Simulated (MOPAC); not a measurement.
**SiSbNH6 (SMILES [NH2][SbH][SiH3]): PM3**

What is the adiabatic ionisation energy of SiSbNH6 at PM3? 

Program for the calculation: MOPAC 23.2.5.

5 further runs of the same task are left out: 5 set aside as unsound or not needed.

## Step 1: The system as given

SiSbNH6: 9 atoms, total charge 0, spin state singlet. As SMILES, `[NH2][SbH][SiH3]`. All atoms were displaced at random from a relaxed shape. The run starts from this shape.

Bond lengths: N1–Sb2 2.048 Å, Sb2–Si3 2.603 Å, N1–H4 1.021 Å, N1–H5 1.045 Å, Sb2–H6 1.692 Å, Si3–H7 1.477 Å, Si3–H8 1.489 Å, Si3–H9 1.477 Å. Some angles: N1–Sb2–Si3 97.5°, N1–Sb2–H6 93.4°, Si3–Sb2–H6 90.3°, Sb2–N1–H4 111.6°, Sb2–N1–H5 114.9°, Sb2–Si3–H7 109.5°, Sb2–Si3–H8 110.5°, Sb2–Si3–H9 110.0°, H4–N1–H5 106.6°, H7–Si3–H8 108.3°.

## Step 2: A structure relaxation at PM3

Contents of job.mop:

```
PM3 CYCLES=300 PRECISE DISP MULLIK GNORM=0.01 AUX(PRECISION=9) THREADS=1
H6NSbSi, PM3

N -0.037521 1 0.623091 1 -1.921157 1
Sb 1.107603 1 1.012212 1 -0.267917 1
Si 0.035891 1 -0.755754 1 1.313644 1
H 0.436902 1 -0.010617 1 -2.565987 1
H -0.971422 1 0.200102 1 -1.719507 1
H 0.043927 1 2.190638 1 0.316464 1
H 0.624660 1 -2.082669 1 1.039418 1
H -1.432930 1 -0.839399 1 1.084111 1
H 0.275703 1 -0.384390 1 2.722793 1
```

Started as:

```sh
$ mopac job.mop
```

job.out:

```text
MOPAC v23.2.5
PM3 CALCULATION RESULTS
[...]
 *  GNORM      - EXIT WHEN GRADIENT NORM DROPS BELOW 0.010
[...]
           Empirical Formula: H6 N Sb Si  =     9 atoms
      MOLECULAR POINT GROUP   :   C1
[...]
 CYCLE:     1 TIME:   0.000 TIME LEFT:  2.00D  GRAD.:    75.850 HEAT:  35.96316
[...]
 CYCLE:    85 TIME:   0.000 TIME LEFT:  2.00D  GRAD.:     0.014 HEAT:  33.69340
[...]
     SCF FIELD WAS ACHIEVED
[...]
                              SUM =         33.69340 KCAL/MOL = FINAL HEAT OF FORMATION
          TOTAL ENERGY            =       -477.21625 EV
          ELECTRONIC ENERGY       =      -1291.22077 EV
          CORE-CORE REPULSION     =        814.00452 EV
          COSMO AREA              =        134.77 SQUARE ANGSTROMS
          COSMO VOLUME            =        131.27 CUBIC ANGSTROMS
          GRADIENT NORM           =          0.01393          =       0.00464 PER ATOM
          IONIZATION POTENTIAL    =          9.097034 EV
          HOMO LUMO ENERGIES (EV) =         -9.097 -1.658
          NO. OF FILLED LEVELS    =         10
          MOLECULAR WEIGHT        =        169.8896         POINT GROUP:  C1
[...]
                             CARTESIAN COORDINATES
   1    N       -0.063971272     0.680214901    -1.957010724
   2   Sb        1.098051460     0.960184483    -0.262808897
   3   Si        0.057069654    -0.747701528     1.321504112
   4    H        0.365091484     0.013451405    -2.556437218
   5    H       -0.993917959     0.398501312    -1.748017010
   6    H        0.127915971     2.232277574     0.326019939
   7    H        0.817823960    -2.020899319     1.240852054
   8    H       -1.356229411    -0.999922454     0.937685543
   9    H        0.107939836    -0.233380968     2.713212866
           Empirical Formula: H6 N Sb Si  =     9 atoms
      MOLECULAR POINT GROUP   :   C1
[...]
              NET ATOMIC CHARGES AND DIPOLE CONTRIBUTIONS
  ATOM NO.   TYPE          CHARGE      No. of ELECS.   s-Pop       p-Pop
    1          N          -0.198950        5.1989     1.49834     3.70061
    2         Sb           0.241246        4.7588     1.93476     2.82399
    3         Si           0.329532        3.6705     1.02443     2.64604
    4          H           0.045697        0.9543     0.95430
    5          H           0.037983        0.9620     0.96202
    6          H          -0.084082        1.0841     1.08408
    7          H          -0.122701        1.1227     1.12270
    8          H          -0.127855        1.1279     1.12785
    9          H          -0.120871        1.1209     1.12087
 DIPOLE           X         Y         Z       TOTAL
 POINT-CHG.     1.559     0.394    -0.237     1.626
 HYBRID        -2.139    -1.646     1.079     2.907
 SUM           -0.580    -1.252     0.842     1.617
[...]
 * JOB ENDED NORMALLY *
[...]
```

Run time: 0.16 s. Hardware: 1 thread of Arm Neoverse V1, shared host.

Step by step:

| step | energy from the first frame kept (eV) | largest force (eV/Å) |
| --- | --- | --- |
| 0 | 0.0000 | 2.2827 |
| 4 | -0.0887 | 0.2729 |
| 8 | -0.0943 | 0.0475 |
| 12 | -0.0956 | 0.0386 |
| 16 | -0.0967 | 0.0326 |
| 20 | -0.0971 | 0.0193 |
| 24 | -0.0973 | 0.0079 |
| 28 | -0.0974 | 0.0121 |
| 32 | -0.0975 | 0.0081 |
| 36 | -0.0976 | 0.0079 |
| 40 | -0.0978 | 0.0348 |
| 44 | -0.0979 | 0.0045 |
| 48 | -0.0979 | 0.0031 |
| 52 | -0.0979 | 0.0068 |
| 56 | -0.0980 | 0.0132 |
| 60 | -0.0982 | 0.0177 |
| 64 | -0.0983 | 0.0416 |
| 68 | -0.0984 | 0.0105 |
| 72 | -0.0982 | 0.0548 |
| 76 | -0.0984 | 0.0021 |
| 80 | -0.0984 | 0.0014 |
| 84 | -0.0984 | 0.0003 |

After the run. Bond lengths: N1–Sb2 2.073 Å, Sb2–Si3 2.552 Å, N1–H4 0.994 Å, N1–H5 0.994 Å, Sb2–H6 1.705 Å, Si3–H7 1.485 Å, Si3–H8 1.486 Å, Si3–H9 1.485 Å. Some angles: N1–Sb2–Si3 100.9°, N1–Sb2–H6 93.7°, Si3–Sb2–H6 93.0°, Sb2–N1–H4 110.0°, Sb2–N1–H5 113.0°, Sb2–Si3–H7 109.3°, Sb2–Si3–H8 110.0°, Sb2–Si3–H9 109.6°, H4–N1–H5 109.9°, H7–Si3–H8 109.1°.

## Step 3: The doublet cation: a structure relaxation at PM3

Contents of mol.mop:

```
PM3 CYCLES=300 CHARGE=1 DISP DOUBLET GNORM=0.05 UHF THREADS=1 AUX(PRECISION=6)
H6NSbSi, PM3

N     -0.063971 1     0.680215 1    -1.957011 1
Sb     1.098051 1     0.960184 1    -0.262809 1
Si     0.057070 1    -0.747702 1     1.321504 1
H      0.365091 1     0.013451 1    -2.556437 1
H     -0.993918 1     0.398501 1    -1.748017 1
H      0.127916 1     2.232278 1     0.326020 1
H      0.817824 1    -2.020899 1     1.240852 1
H     -1.356229 1    -0.999922 1     0.937686 1
H      0.107940 1    -0.233381 1     2.713213 1
```

Started as:

```sh
$ mopac mol.mop
```

mol.out:

```text
MOPAC v23.2.5
PM3 CALCULATION RESULTS
[...]
 *  GNORM      - EXIT WHEN GRADIENT NORM DROPS BELOW 0.050
[...]
           Empirical Formula: H6 N Sb Si  =     9 atoms
      MOLECULAR POINT GROUP   :   C1
[...]
 CYCLE:     1 TIME:   0.008 TIME LEFT:  2.00D  GRAD.:    81.514 HEAT:  228.5973
[...]
 CYCLE:   116 TIME:   0.000 TIME LEFT:  2.00D  GRAD.:     0.041 HEAT:  212.3205
[...]
     SCF FIELD WAS ACHIEVED
[...]
                              SUM =        212.32052 KCAL/MOL = FINAL HEAT OF FORMATION
          TOTAL ENERGY            =       -469.47025 EV
          ELECTRONIC ENERGY       =      -1277.12177 EV
          CORE-CORE REPULSION     =        807.65152 EV
          COSMO AREA              =        136.12 SQUARE ANGSTROMS
          COSMO VOLUME            =        131.02 CUBIC ANGSTROMS
          GRADIENT NORM           =          0.04136          =       0.01379 PER ATOM
          IONIZATION POTENTIAL    =         13.719167 EV
          ALPHA SOMO LUMO (EV)    =        -13.719 -6.293
          BETA  SOMO LUMO (EV)    =        -14.275 -6.808
          NO. OF ALPHA ELECTRONS  =         10
          NO. OF BETA  ELECTRONS  =          9
          MOLECULAR WEIGHT        =        169.8896         POINT GROUP:  C1
[...]
                             CARTESIAN COORDINATES
   1    N        0.068977600     0.518509090    -2.002397471
   2   Sb        0.961917253     0.996394579    -0.204184104
   3   Si        0.104260597    -0.830918392     1.411555905
   4    H        0.360326821    -0.271088551    -2.518720301
   5    H       -0.518571223     1.130405208    -2.505865783
   6    H       -0.091350524     2.285278832     0.157451373
   7    H        0.597659959    -2.067998191     0.779446929
   8    H       -1.359752546    -0.664051307     1.438498153
   9    H        0.831796704    -0.378401728     2.612008746
           Empirical Formula: H6 N Sb Si  =     9 atoms
      MOLECULAR POINT GROUP   :   C1
[...]
              NET ATOMIC CHARGES AND DIPOLE CONTRIBUTIONS
  ATOM NO.   TYPE          CHARGE      No. of ELECS.   s-Pop       p-Pop
    1          N           0.208532        4.7915     1.39673     3.39474
    2         Sb           0.226416        4.7736     1.93404     2.83954
    3         Si           0.764600        3.2354     0.96506     2.27034
    4          H           0.081621        0.9184     0.91838
    5          H           0.078857        0.9211     0.92114
    6          H          -0.034686        1.0347     1.03469
    7          H          -0.110811        1.1108     1.11081
    8          H          -0.116252        1.1163     1.11625
    9          H          -0.098275        1.0983     1.09828
 DIPOLE           X         Y         Z       TOTAL
 POINT-CHG.    -1.909    -2.834    -1.082     3.584
 HYBRID        -1.420     0.387    -0.768     1.660
 SUM           -3.330    -2.447    -1.850     4.527
[...]
                    (S**2)  =    0.762891
[...]
 * JOB ENDED NORMALLY *
[...]
```

Wall time 0.22 s (1 thread of Arm Neoverse V1, shared host).

Step by step:

| step | energy from the first frame kept (eV) | largest force (eV/Å) |
| --- | --- | --- |
| 0 | 0.0000 | 2.6512 |
| 5 | -0.5788 | 0.4170 |
| 10 | -0.6178 | 0.1123 |
| 15 | -0.6511 | 0.2491 |
| 20 | -0.6754 | 0.5245 |
| 25 | -0.6940 | 0.3439 |
| 30 | -0.6994 | 0.0689 |
| 35 | -0.7013 | 0.0284 |
| 40 | -0.7018 | 0.0271 |
| 45 | -0.7019 | 0.0085 |
| 50 | -0.7021 | 0.0223 |
| 55 | -0.7022 | 0.0103 |
| 60 | -0.7024 | 0.0106 |
| 65 | -0.7026 | 0.0306 |
| 70 | -0.7030 | 0.0181 |
| 75 | -0.7039 | 0.0250 |
| 80 | -0.7045 | 0.0264 |
| 85 | -0.7052 | 0.0082 |
| 90 | -0.7050 | 0.0577 |
| 95 | -0.7058 | 0.0038 |
| 100 | -0.7058 | 0.0039 |
| 105 | -0.7058 | 0.0029 |
| 110 | -0.7058 | 0.0016 |
| 115 | -0.7058 | 0.0013 |

After the run. Bond lengths: N1–Sb2 2.064 Å, Sb2–Si3 2.586 Å, N1–H4 0.987 Å, N1–H5 0.986 Å, Sb2–H6 1.703 Å, Si3–H7 1.474 Å, Si3–H8 1.474 Å, Si3–H9 1.475 Å. Some angles: N1–Sb2–Si3 103.7°, N1–Sb2–H6 95.3°, Si3–Sb2–H6 101.4°, Sb2–N1–H4 120.9°, Sb2–N1–H5 124.0°, Sb2–Si3–H7 102.4°, Sb2–Si3–H8 105.1°, Sb2–Si3–H9 97.4°, H4–N1–H5 113.9°, H7–Si3–H8 115.8°.

## Step 4: Outcome

At PM3:

| quantity | value |
| --- | --- |
| run 1, PM3: total energy at the end | -17.53737 Eh |
| run 1, PM3: dipole moment | 1.62 D |
| run 1, PM3: HOMO energy | -9.10 eV |
| run 1, PM3: LUMO energy | -1.66 eV |
| run 1, PM3: HOMO–LUMO gap | 7.44 eV |
| run 1, PM3: heat of formation | 33.7 kcal/mol |
| doublet cation: total energy at the end | -17.25271 Eh |
| doublet cation: HOMO energy (over α and β) | -13.72 eV |
| doublet cation: LUMO energy (over α and β) | -6.81 eV |
| doublet cation: heat of formation | 212.3 kcal/mol |
| doublet cation: ⟨S²⟩ | 0.763 |
| adiabatic ionisation energy (to the doublet cation, no zero-point term) | 7.746 eV |

The adiabatic ionisation energy (to the doublet cation, no zero-point term) is 7.75 eV (179 kcal/mol). The optimisation (run 1, PM3) took 84 steps and changed the energy by -0.098 eV. The optimisation (doublet cation) took 115 steps and changed the energy by -0.706 eV.
